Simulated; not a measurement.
# Ti2RuO6: further runs on a relaxed guess, part 2 of 3

This session takes a relaxed cell of Ti2RuO6 and sets out to compute bands, density of states and charges, tighten the relaxation and test it by its phonons.

DFT PBE, scalar-relativistic, plane waves, PAW.

## Step 5: Tight relaxation for the response runs, on the response runs' mesh and smearing

Contents of input.yaml:

```yaml
crystal:
  lattice:
    - [4.8485801312, -2.8785587095, -0.0436488705]
    - [4.8485801312, 2.8785587095, -0.0436488705]
    - [-0.125342149, 0.0, 6.3079608865]
  atoms:
    - { symbol: Ti, position: [0.4788338379, 0.9942501035, 0.663951974] }
    - { symbol: Ti, position: [0.0057498965, 0.5211661621, 0.336048026] }
    - { symbol: Ru, position: [0.506474897, 0.493525103, 0.0] }
    - { symbol: O, position: [0.8300535067, 0.4272519356, 0.1325822986] }
    - { symbol: O, position: [0.4014359809, 0.7478936954, 0.7896389011] }
    - { symbol: O, position: [0.7642554833, 0.8116579713, 0.4851534174] }
    - { symbol: O, position: [0.1883420287, 0.2357445167, 0.5148465826] }
    - { symbol: O, position: [0.5727480644, 0.1699464933, 0.8674177014] }
    - { symbol: O, position: [0.2521063046, 0.5985640191, 0.2103610989] }
basis:
  ecutwfc: 420
kpoints:
  mp_grid: { grid: [8, 8, 6] }
hamiltonian:
  xc: pbe
scf:
  occupations: { method: gaussian, width: 0.01 }
output:
  forces: true
  stress: true
  eigenvalues: true
relax:
  adjacent_minimum: "off"
  f_tol: 0.001
  max_steps: 60
  cell: { stress_tol: 0.01 }
```

On the command line:

```sh
> dft run input.yaml --threads 4 --pin off --max-ram 8192MiB --backend cpu --events-out ev --progress --plain --runs-dir out
```

Standard output:

```text
Warning: RAYON_NUM_THREADS=4 ignored (pool sized by the plan → 4); use --threads N
Engine: dft, aarch64-unknown-linux-gnu
Pseudopotentials: kind: paw
Pseudopotential: Ti, paw, valence charge 12, recommended cutoff 420 eV (normal), Ti.paw
Pseudopotential: Ru, paw, valence charge 16, recommended cutoff 420 eV (normal), Ru.paw
Pseudopotential: O, paw, valence charge 6, recommended cutoff 420 eV (normal), O.paw
Functional definition: PBE
  parameter kappa = 0.804
  parameter beta = 0.06672455060314922
  exchange = pbe_x(kappa = kappa, mu = beta*pi^2/3)
  correlation = pbe_c(beta = beta)
Crystal: 9 atoms, lattice volume = 176.048 Å³
Basis set: ecut = 420 eV, 3455 PW (Γ), exchange–correlation on 80×80×90 points (8 copies of the dense FFT grid, shifted against one another)
Bands: 47, of which v1, the nominal top of the filled ones, is band 38 counted from 1 (37 counted from 0)
Symmetry: 2 space group operations
Space group: C2 (ITA 5), of the structure as read, at distance tolerance 5.6e-5 Å
k-points: 114 of 384 (time reversal used)
Non-local potential: Ti, projectors of the file, l = 0: 3, l = 1: 2, l = 2: 3, l = 3: 1
Non-local potential: Ru, projectors of the file, l = 0: 3, l = 1: 2, l = 2: 2, l = 3: 1
Non-local potential: O, projectors of the file, l = 0: 2, l = 1: 2, l = 2: 1
PAW form: soft (Blöchl's): semilocal exchange-correlation on the pseudo side does not see the compensation charge
PAW one-centre angular grid: Ti, 590 points (default); XC on 64 Gauss nodes
PAW one-centre angular grid: Ru, 590 points (default); XC on 64 Gauss nodes
PAW one-centre angular grid: O, 110 points (default); XC on 64 Gauss nodes
Initial density: superposition of atomic densities (neutral atoms: chi_scale 0, normalization atom), corrected by the library's trained network
Initial wavefunctions: pseudopotential atomic-orbital guess
Functional: x = pbe(κ = 0.804, μ = 0.2195149727645171), c = pbe(β = 0.06672455060314922)
SCF iter   1: F=—  HF=-14286.692938 eV  |F-HF|=—  |Δ(HF+E_count)|=         —  Δρ=1.34e-2  dr2=1.01e-1  ethr=1.77e-3  ⟨swp⟩=5.0  Hψ=19741  notcnv=0
preconditioner: auto → Resta (q_TF=auto, 2.372 Å⁻¹)  ε∞=5.4  [insulator: Δε(μ)=0.236 eV  Ē_g=9.611 eV  σ=0.010 eV  W_gap=1.00  n_scr=34 (ndim 8)  ℏωp=20.2 eV  f_vac=0.337  D(μ)=0.00/eV (n_scr^D=0)  ε∞_Penn≈5.4]
SCF iter   2: F=—  HF=-14286.682420 eV  |F-HF|=—  |Δ(HF+E_count)|=   1.05e-2  Δρ=7.17e-3  dr2=2.57e-2  ethr=1.33e-4  ⟨swp⟩=2.0  Hψ=6920  notcnv=0  defer=376
SCF iter   3: F=—  HF=-14286.681357 eV  |F-HF|=—  |Δ(HF+E_count)|=   1.06e-3  Δρ=3.10e-3  dr2=1.49e-2  ethr=3.38e-5  ⟨swp⟩=2.0  Hψ=7985  notcnv=0  defer=376
SCF iter   4: F=—  HF=-14286.680170 eV  |F-HF|=—  |Δ(HF+E_count)|=   1.19e-3  Δρ=7.88e-4  dr2=1.12e-3  ethr=1.95e-5  ⟨swp⟩=2.0  Hψ=7311  notcnv=0  defer=376
SCF iter   5: F=—  HF=-14286.680099 eV  |F-HF|=—  |Δ(HF+E_count)|=   7.10e-5  Δρ=3.48e-4  dr2=2.41e-4  ethr=1.47e-6  ⟨swp⟩=2.0  Hψ=9484  notcnv=0  defer=376
SCF iter   6: F=—  HF=-14286.680146 eV  |F-HF|=—  |Δ(HF+E_count)|=   4.76e-5  Δρ=2.21e-4  dr2=1.04e-4  ethr=3.18e-7  ⟨swp⟩=2.0  Hψ=7370  notcnv=0  defer=376
SCF iter   7: F=—  HF=-14286.680144 eV  |F-HF|=—  |Δ(HF+E_count)|=   2.70e-6  Δρ=6.62e-5  dr2=1.47e-5  ethr=1.37e-7  ⟨swp⟩=2.0  Hψ=7268  notcnv=0  defer=376
SCF iter   8: F=—  HF=-14286.680172 eV  |F-HF|=—  |Δ(HF+E_count)|=   2.85e-5  Δρ=2.21e-5  dr2=1.94e-6  ethr=1.93e-8  ⟨swp⟩=2.0  Hψ=7204  notcnv=0  defer=376
SCF iter   9: F=—  HF=-14286.680173 eV  |F-HF|=—  |Δ(HF+E_count)|=   1.31e-6  Δρ=1.24e-5  dr2=3.48e-7  ethr=2.55e-9  ⟨swp⟩=2.0  Hψ=7404  notcnv=0  defer=376
SCF iter  10: F=—  HF=-14286.680173 eV  |F-HF|=—  |Δ(HF+E_count)|=   1.36e-7  Δρ=1.26e-5  dr2=2.69e-7  ethr=1.32e-10  ⟨swp⟩=9.5  Hψ=20535  notcnv=0
SCF iter  11: F=-14286.680173 eV  HF=-14286.680173 eV  |F-HF|=4.03e-9  |Δ(HF+E_count)|=   7.37e-9  Δρ=3.47e-6  dr2=1.90e-8  ethr=1.32e-10  ⟨swp⟩=2.2  Hψ=17426  notcnv=0
SCF 1 converged in 11 iterations: F = -14286.680173 eV  dr2 = 1.90e-8
relax step   1: F+E_penalty+E_count = -14286.68017344 eV  Δ(F+E_penalty+E_count) = +0.000e0 eV  max|allowed force component| = 3.821e-3 eV/Å  Δτ_max = 0.0000 Å  P = +0.001 GPa  Ω = 176.048 Å³  (11 SCF iters, dr2 threshold 1.00e-7 eV, accepted)
Crystal: 9 atoms, lattice volume = 176.055 Å³
Initial density: handed on by an earlier stage of this run
Initial wavefunctions: those handed on with the density
iter 1 solved again at ethr=2.28e-9 eV; its pass at ethr=3.10e-3 eV (dr2=1.73e-6 eV) is discarded
SCF iter   1: F=—  HF=-14286.680184 eV  |F-HF|=—  |Δ(HF+E_count)|=         —  Δρ=6.68e-5  dr2=1.78e-6  ethr=2.28e-9  ⟨swp⟩=2.0  Hψ=24265  notcnv=0
preconditioner: auto → Resta (q_TF=auto, 2.372 Å⁻¹)  ε∞=5.4  [insulator: Δε(μ)=0.215 eV  Ē_g=9.609 eV  σ=0.010 eV  W_gap=1.00  n_scr=34 (ndim 8)  ℏωp=20.2 eV  f_vac=0.339  D(μ)=0.00/eV (n_scr^D=0)  ε∞_Penn≈5.4]
SCF iter   2: F=—  HF=-14286.680159 eV  |F-HF|=—  |Δ(HF+E_count)|=   2.48e-5  Δρ=3.30e-5  dr2=4.42e-7  ethr=2.28e-9  ⟨swp⟩=2.0  Hψ=7236  notcnv=0
SCF iter   3: F=—  HF=-14286.680159 eV  |F-HF|=—  |Δ(HF+E_count)|=   9.90e-8  Δρ=9.37e-6  dr2=1.50e-7  ethr=5.81e-10  ⟨swp⟩=2.0  Hψ=7863  notcnv=0
SCF iter   4: F=—  HF=-14286.680159 eV  |F-HF|=—  |Δ(HF+E_count)|=   7.38e-9  Δρ=3.66e-6  dr2=2.99e-8  ethr=1.97e-10  ⟨swp⟩=2.0  Hψ=7638  notcnv=0
SCF iter   5: F=—  HF=-14286.680159 eV  |F-HF|=—  |Δ(HF+E_count)|=   2.19e-9  Δρ=1.35e-6  dr2=4.23e-9  ethr=3.93e-11  ⟨swp⟩=2.3  Hψ=7649  notcnv=0
SCF iter   6: F=—  HF=-14286.680159 eV  |F-HF|=—  |Δ(HF+E_count)|=   1.98e-9  Δρ=1.24e-6  dr2=3.17e-9  ethr=5.57e-12  ⟨swp⟩=2.0  Hψ=7715  notcnv=0
SCF iter   7: F=-14286.680159 eV  HF=-14286.680159 eV  |F-HF|=8.55e-11  |Δ(HF+E_count)|=  2.51e-10  Δρ=2.41e-7  dr2=1.50e-10  ethr=1.20e-12  ⟨swp⟩=3.0  Hψ=20623  notcnv=0
SCF 2 converged in 7 iterations: F = -14286.680159 eV  dr2 = 1.50e-10
relax step   2: F+E_penalty+E_count = -14286.68015885 eV  Δ(F+E_penalty+E_count) = +1.458e-5 eV  max|allowed force component| = 1.250e-3 eV/Å  Δτ_max = 0.0004 Å  P = +0.000 GPa  Ω = 176.055 Å³  energy of the carried Pulay correction = -1.872e-5 eV  (7 SCF iters, dr2 threshold 9.12e-10 eV, accepted)
Crystal: 9 atoms, lattice volume = 176.074 Å³
iter 1 solved again at ethr=2.89e-8 eV; its pass at ethr=3.10e-3 eV (dr2=2.20e-5 eV) is discarded
SCF iter   1: F=—  HF=-14286.680089 eV  |F-HF|=—  |Δ(HF+E_count)|=         —  Δρ=2.53e-4  dr2=2.40e-5  ethr=2.89e-8  ⟨swp⟩=2.0  Hψ=24271  notcnv=0
SCF iter   2: F=—  HF=-14286.680064 eV  |F-HF|=—  |Δ(HF+E_count)|=   2.54e-5  Δρ=1.27e-4  dr2=6.04e-6  ethr=2.89e-8  ⟨swp⟩=2.0  Hψ=9209  notcnv=0
SCF iter   3: F=—  HF=-14286.680117 eV  |F-HF|=—  |Δ(HF+E_count)|=   5.34e-5  Δρ=4.98e-5  dr2=3.92e-6  ethr=7.94e-9  ⟨swp⟩=2.0  Hψ=7711  notcnv=0
SCF iter   4: F=—  HF=-14286.680117 eV  |F-HF|=—  |Δ(HF+E_count)|=   4.99e-7  Δρ=1.10e-5  dr2=1.63e-7  ethr=5.16e-9  ⟨swp⟩=2.0  Hψ=7618  notcnv=0
SCF iter   5: F=—  HF=-14286.680117 eV  |F-HF|=—  |Δ(HF+E_count)|=   4.83e-8  Δρ=5.53e-6  dr2=5.07e-8  ethr=2.14e-10  ⟨swp⟩=2.0  Hψ=7261  notcnv=0
SCF iter   6: F=—  HF=-14286.680117 eV  |F-HF|=—  |Δ(HF+E_count)|=   4.54e-9  Δρ=2.83e-6  dr2=1.29e-8  ethr=6.67e-11  ⟨swp⟩=2.0  Hψ=7675  notcnv=0
SCF iter   7: F=—  HF=-14286.680117 eV  |F-HF|=—  |Δ(HF+E_count)|=   5.91e-9  Δρ=1.64e-6  dr2=5.77e-9  ethr=1.70e-11  ⟨swp⟩=2.0  Hψ=7493  notcnv=0
SCF iter   8: F=—  HF=-14286.680117 eV  |F-HF|=—  |Δ(HF+E_count)|=  4.47e-10  Δρ=3.97e-7  dr2=3.17e-10  ethr=7.59e-12  ⟨swp⟩=2.1  Hψ=6953  notcnv=0
SCF iter   9: F=-14286.680117 eV  HF=-14286.680117 eV  |F-HF|=2.55e-11  |Δ(HF+E_count)|=  4.26e-10  Δρ=2.04e-7  dr2=9.15e-11  ethr=1.00e-12  ⟨swp⟩=4.2  Hψ=18835  notcnv=0
SCF 3 converged in 9 iterations: F = -14286.680117 eV  dr2 = 9.15e-11
relax step   3: F+E_penalty+E_count = -14286.68011658 eV  Δ(F+E_penalty+E_count) = +4.227e-5 eV  max|allowed force component| = 3.386e-3 eV/Å  Δτ_max = 0.0014 Å  P = +0.000 GPa  Ω = 176.074 Å³  energy of the carried Pulay correction = -6.637e-5 eV  (9 SCF iters, dr2 threshold 9.76e-11 eV, accepted)
[... 13 lines left out ...]
relax step   4: F+E_penalty+E_count = -14286.68002489 eV  Δ(F+E_penalty+E_count) = +9.168e-5 eV  max|allowed force component| = 7.839e-3 eV/Å  Δτ_max = 0.0055 Å  P = -0.005 GPa  Ω = 176.110 Å³  energy of the carried Pulay correction = -1.577e-4 eV  (9 SCF iters, dr2 threshold 7.17e-10 eV, rejected (line search))
[... 15 lines left out ...]
relax step   5: F+E_penalty+E_count = -14286.68007832 eV  Δ(F+E_penalty+E_count) = +3.826e-5 eV  max|allowed force component| = 1.682e-3 eV/Å  Δτ_max = 0.0027 Å  P = +0.001 GPa  Ω = 176.091 Å³  energy of the carried Pulay correction = -1.107e-4 eV  (12 SCF iters, accepted)
[... 15 lines left out ...]
relax step   6: F+E_penalty+E_count = -14286.67994479 eV  Δ(F+E_penalty+E_count) = +1.335e-4 eV  max|allowed force component| = 2.322e-3 eV/Å  Δτ_max = 0.0057 Å  P = -0.008 GPa  Ω = 176.145 Å³  energy of the carried Pulay correction = -2.483e-4 eV  (11 SCF iters, dr2 threshold 1.77e-10 eV, accepted)
[... 12 lines left out ...]
relax step   7: F+E_penalty+E_count = -14286.67999208 eV  Δ(F+E_penalty+E_count) = -4.728e-5 eV  max|allowed force component| = 3.615e-3 eV/Å  Δτ_max = 0.0009 Å  P = +0.013 GPa  Ω = 176.126 Å³  energy of the carried Pulay correction = -2.001e-4 eV  (8 SCF iters, dr2 threshold 3.37e-10 eV, rejected (line search))
[... 15 lines left out ...]
relax step   8: F+E_penalty+E_count = -14286.67996368 eV  Δ(F+E_penalty+E_count) = -1.889e-5 eV  max|allowed force component| = 3.576e-4 eV/Å  Δτ_max = 0.0003 Å  P = -0.000 GPa  Ω = 176.138 Å³  energy of the carried Pulay correction = -2.301e-4 eV  (12 SCF iters, accepted)
Initial wavefunctions: pseudopotential atomic-orbital guess (no wavefunctions were taken with the density)
iter 1 solved again at ethr=1.11e-7 eV; its pass at ethr=3.10e-3 eV (dr2=8.47e-5 eV) is discarded
SCF iter   1: F=—  HF=-14286.679990 eV  |F-HF|=—  |Δ(HF+E_count)|=         —  Δρ=3.46e-5  dr2=5.61e-8  ethr=1.11e-7  ⟨swp⟩=3.0  Hψ=35683  notcnv=0
SCF iter   2: F=—  HF=-14286.680137 eV  |F-HF|=—  |Δ(HF+E_count)|=   1.47e-4  Δρ=1.75e-5  dr2=1.49e-8  ethr=7.38e-11  ⟨swp⟩=2.6  Hψ=8736  notcnv=0
SCF iter   3: F=—  HF=-14286.680180 eV  |F-HF|=—  |Δ(HF+E_count)|=   4.31e-5  Δρ=2.72e-6  dr2=9.86e-9  ethr=1.96e-11  ⟨swp⟩=2.0  Hψ=8322  notcnv=0
SCF iter   4: F=—  HF=-14286.680180 eV  |F-HF|=—  |Δ(HF+E_count)|=   1.95e-7  Δρ=3.70e-7  dr2=1.65e-10  ethr=1.30e-11  ⟨swp⟩=2.0  Hψ=7410  notcnv=0
SCF iter   5: F=—  HF=-14286.680180 eV  |F-HF|=—  |Δ(HF+E_count)|=   4.51e-9  Δρ=1.51e-7  dr2=2.81e-11  ethr=1.00e-12  ⟨swp⟩=1.6  Hψ=5448  notcnv=0
SCF iter   6: F=—  HF=-14286.680180 eV  |F-HF|=—  |Δ(HF+E_count)|=  1.80e-10  Δρ=7.11e-8  dr2=5.29e-12  ethr=1.00e-12  ⟨swp⟩=1.0  Hψ=5358  notcnv=0
SCF iter   7: F=—  HF=-14286.680180 eV  |F-HF|=—  |Δ(HF+E_count)|=  3.64e-11  Δρ=5.16e-8  dr2=4.74e-12  ethr=1.00e-12  ⟨swp⟩=5.0  Hψ=21090  notcnv=0
SCF iter   8: F=-14286.680180 eV  HF=-14286.680180 eV  |F-HF|=3.64e-12  |Δ(HF+E_count)|=  7.28e-12  Δρ=1.21e-8  dr2=3.63e-13  ethr=1.00e-12  ⟨swp⟩=4.0  Hψ=22052  notcnv=0
SCF 9 converged in 8 iterations: F = -14286.680180 eV  dr2 = 3.63e-13
relax step   9: F+E_penalty+E_count = -14286.68017985 eV  Δ(F+E_penalty+E_count) = -2.162e-4 eV  max|allowed force component| = 3.501e-4 eV/Å  Δτ_max = 0.0000 Å  P = +0.002 GPa  Ω = 176.138 Å³  stress off target by 6.63e-3 GPa  SCF on the basis re-selected at this cell (its energy is not comparable with the rows above)  (8 SCF iters)
basis re-selected at this cell: Δ(F+E_penalty+E_count) = -2.162e-4 eV, ΔP = +0.002 GPa vs the last step (what re-selecting the basis moved, of the pressure what is left beyond the Pulay correction that the steps carried, after the strain that the cell walked since its last selection, with what the two solves' SCF thresholds leave and, on support functions, any second-order correction that the steps lacked; it is no measure of the basis error at this ecutwfc). This SCF's stress stands 6.63e-3 GPa from its target on what of the cell is left free (relax.cell.stress_tol is 1.00e-2 GPa) and its largest allowed force component is 3.50e-4 eV/Å (relax.f_tol is 1.00e-3 eV/Å): within both
SCF converged after 8 iterations
Free energy (F): -14286.680180 eV
Harris-Foulkes:  -14286.680180 eV  (|F-HF|=3.64e-12)
Internal energy: -14286.680180 eV  (E = F + TS)
E sigma→0 (E₀):  -14286.680180 eV
Fermi energy:    4.031512 eV
--- Per-component energies (eV) ---
  E_band       = -1144.511291
  E_kinetic    = 2099.070431
  E_local      = -9315.419795  (includes V_loc(G=0)·N_el)
  E_nonlocal   = 642.133795
  E_hartree    = 3620.576096
  E_xc         = -822.314939
  E_vxc        = -1039.421119  (∫ρ·V_xc dr)
  E_paw        = -6500.947071  (= ΣΔE_a)
  E_vpaw       = -772.041199  (= ΣTr[D̂ρ^β])
  E_aug_tail   = 0.014408  (compensation charges beyond the density's cutoff)
  E_ewald      = -4009.793104
  E_smearing   = -0.000000  (= −TS)
  E_closure    = -0.000000  (closes the sum)
  Σ components = -14286.680180   (vs F -14286.680180, Δ=0.00e0)
--- Forces (eV/Å), atoms counted from 1 ---
  atom   1  Ti     0.00013916    -0.00015816    -0.00011559
  atom   2  Ti    -0.00013916    -0.00015816     0.00011559
  atom   3  Ru     0.00000000     0.00009971     0.00000000
  atom   4  O      0.00011889     0.00006801    -0.00004264
  atom   5  O     -0.00002838    -0.00000019     0.00035005
  atom   6  O      0.00007608     0.00004148    -0.00006287
  atom   7  O     -0.00007608     0.00004148     0.00006287
  atom   8  O     -0.00011889     0.00006801     0.00004264
  atom   9  O      0.00002838    -0.00000019    -0.00035005
  max |Σ_I F_I| component: 2.02e-6 eV/Å
--- Stress (GPa, compression-positive) ---
        0.003117       0.000000      -0.005160
        0.000000       0.004013      -0.000000
       -0.005160      -0.000000      -0.000941
  P = ⅓ Tr σ = 0.0021 GPa (0.021 kbar)
--- Band table (eV; the first three rows and the last of 114) ---
  k-point 0: bands = ["-70.3983", "-53.6369", "-53.6316", "-40.5230", "-40.4444", "-40.3621", "-30.0910", "-30.0636", "-30.0191", "-30.0104", "-29.9747", "-29.9428", "-15.0312", "-14.7022", "-14.5876", "-14.5756", "-14.0505", "-13.7860", "-2.7677", "-2.6244", "-2.5171", "-2.0657", "-1.8368", "-1.6173", "-1.2038", "-1.1320", "-0.8682", "-0.3232", "-0.0553", "0.2247", "0.2632", "0.3144", "0.4159", "0.7432", "0.8029", "1.2637", "3.1749", "3.6956", "4.2238", "4.6506", "4.9614", "5.6841", "5.9164", "6.5301", "6.7050", "7.0455", "7.1986"]
  k-point 1: bands = ["-70.3983", "-53.6369", "-53.6316", "-40.5230", "-40.4444", "-40.3621", "-30.0910", "-30.0635", "-30.0191", "-30.0104", "-29.9748", "-29.9428", "-15.0187", "-14.7192", "-14.5883", "-14.5749", "-14.0461", "-13.7860", "-2.7675", "-2.6385", "-2.5140", "-2.0628", "-1.8372", "-1.5853", "-1.1999", "-1.1474", "-0.8140", "-0.3692", "-0.0846", "-0.0045", "0.1368", "0.3659", "0.6446", "0.7545", "0.9070", "1.3001", "3.2250", "3.6034", "4.2190", "4.5747", "4.8695", "5.6547", "5.9565", "6.5962", "6.8538", "7.1102", "7.1609"]
  k-point 2: bands = ["-70.3983", "-53.6369", "-53.6316", "-40.5230", "-40.4444", "-40.3621", "-30.0910", "-30.0633", "-30.0192", "-30.0103", "-29.9750", "-29.9427", "-14.9886", "-14.7578", "-14.5896", "-14.5736", "-14.0377", "-13.7860", "-2.7676", "-2.6630", "-2.5086", "-2.0637", "-1.8317", "-1.5098", "-1.1916", "-1.1765", "-0.6919", "-0.4397", "-0.3536", "-0.0626", "0.0609", "0.3338", "0.6624", "0.9758", "1.0916", "1.3729", "3.3281", "3.4385", "4.1738", "4.4335", "4.7010", "5.6050", "6.0281", "6.7406", "7.0017", "7.2173", "7.3760"]
  k-point 113: bands = ["-70.3983", "-53.6369", "-53.6316", "-40.5230", "-40.4444", "-40.3621", "-30.0911", "-30.0632", "-30.0194", "-30.0107", "-29.9748", "-29.9429", "-14.8348", "-14.7568", "-14.7436", "-14.5644", "-14.0371", "-13.7917", "-2.8056", "-2.5783", "-2.4843", "-2.0788", "-1.7074", "-1.3637", "-1.2399", "-0.8919", "-0.7596", "-0.6328", "-0.5201", "-0.3860", "0.0485", "0.2451", "0.4360", "0.6982", "0.9248", "1.2547", "3.5004", "3.9245", "4.9190", "4.9490", "5.3033", "5.6215", "5.7723", "6.4782", "6.7310", "7.0139", "7.1475"]
--- Relaxed structure (8 steps of the walk, 6 accepted, 1 SCFs on fresh bases) ---
  F+E_penalty+E_count = -14286.68017985 eV   max|allowed force component| = 3.501e-4 eV/Å   (the final SCF, on the basis selected at the relaxed cell)
  cell:  # Å, volume = 176.1379 Å³
    - [4.848832226607231, -2.879963715577939, -0.048027289437666265]
    - [4.848832226607231, 2.879963715577939, -0.048027289437666265]
    - [-0.13104509331081424, 6.904398555521439e-19, 6.3079451039347]
  atoms:
    - { symbol: Ti, position: [0.47912570268630156, 0.9939142642106639, 0.6639373832454007] }
    - { symbol: Ti, position: [0.006085735789335989, 0.5208742973136982, 0.3360626167545995] }
    - { symbol: Ru, position: [0.5055930807803836, 0.49440691921961644, -3.469446951953614e-18] }
    - { symbol: O, position: [0.8294721804520935, 0.42779645628716817, 0.1325115859406084] }
    - { symbol: O, position: [0.4009102844297524, 0.7483006308807331, 0.7895971725721663] }
    - { symbol: O, position: [0.765313425759857, 0.810403322729823, 0.4863031484899955] }
    - { symbol: O, position: [0.18959667727017696, 0.23468657424014303, 0.5136968515100044] }
    - { symbol: O, position: [0.5722035437128317, 0.17052781954790627, 0.8674884140593917] }
    - { symbol: O, position: [0.251699369119267, 0.5990897155702477, 0.21040282742783373] }
```

It took 4.5 min on 4 threads of Arm Neoverse V2, shared host; peak memory 1.1 GiB.

The steps of the relaxation:

```csv
step,energy from step 1 (eV/cell),largest force component (eV/Å),pressure (GPa),volume (Å³)
1,0.0000,0.0038,0.00,176.05
2,0.0000,0.0013,0.00,176.06
3,0.0001,0.0034,0.00,176.07
4,0.0001,0.0078,0.00,176.11
5,0.0001,0.0017,0.00,176.09
6,0.0002,0.0023,-0.01,176.14
7,0.0002,0.0036,0.01,176.13
8,0.0002,0.0004,0.00,176.14
9,0.0000,0.0003,0.00,176.14
```

Step 1 is the start. Step 9 repeats the geometry before it on a plane-wave basis chosen anew for that cell, so its energy need not be comparable with the rows above. Steps 4, 7 were tried and not accepted.

Lengths and angles in the start's conventional setting:

|  | before | after | change |
| --- | --- | --- | --- |
| a (Å) | 9.698 | 9.698 | 0.0 % |
| b (Å) | 5.757 | 5.760 | 0.0 % |
| c (Å) | 6.309 | 6.309 | 0.0 % |
| β (°) | 91.65 | 91.76 | +0.1 % |
| volume (Å³/atom) | 19.56 | 19.57 | +0.1 % |
| shortest distance (Å) | 1.809 | 1.809 | 0.0 % |
| space group (0.01 Å) | C2 | C2 | same |

The run keeps the 2 symmetry operations of the start, so it could not have lowered the symmetry.

(Continued in part 3 of 3.)
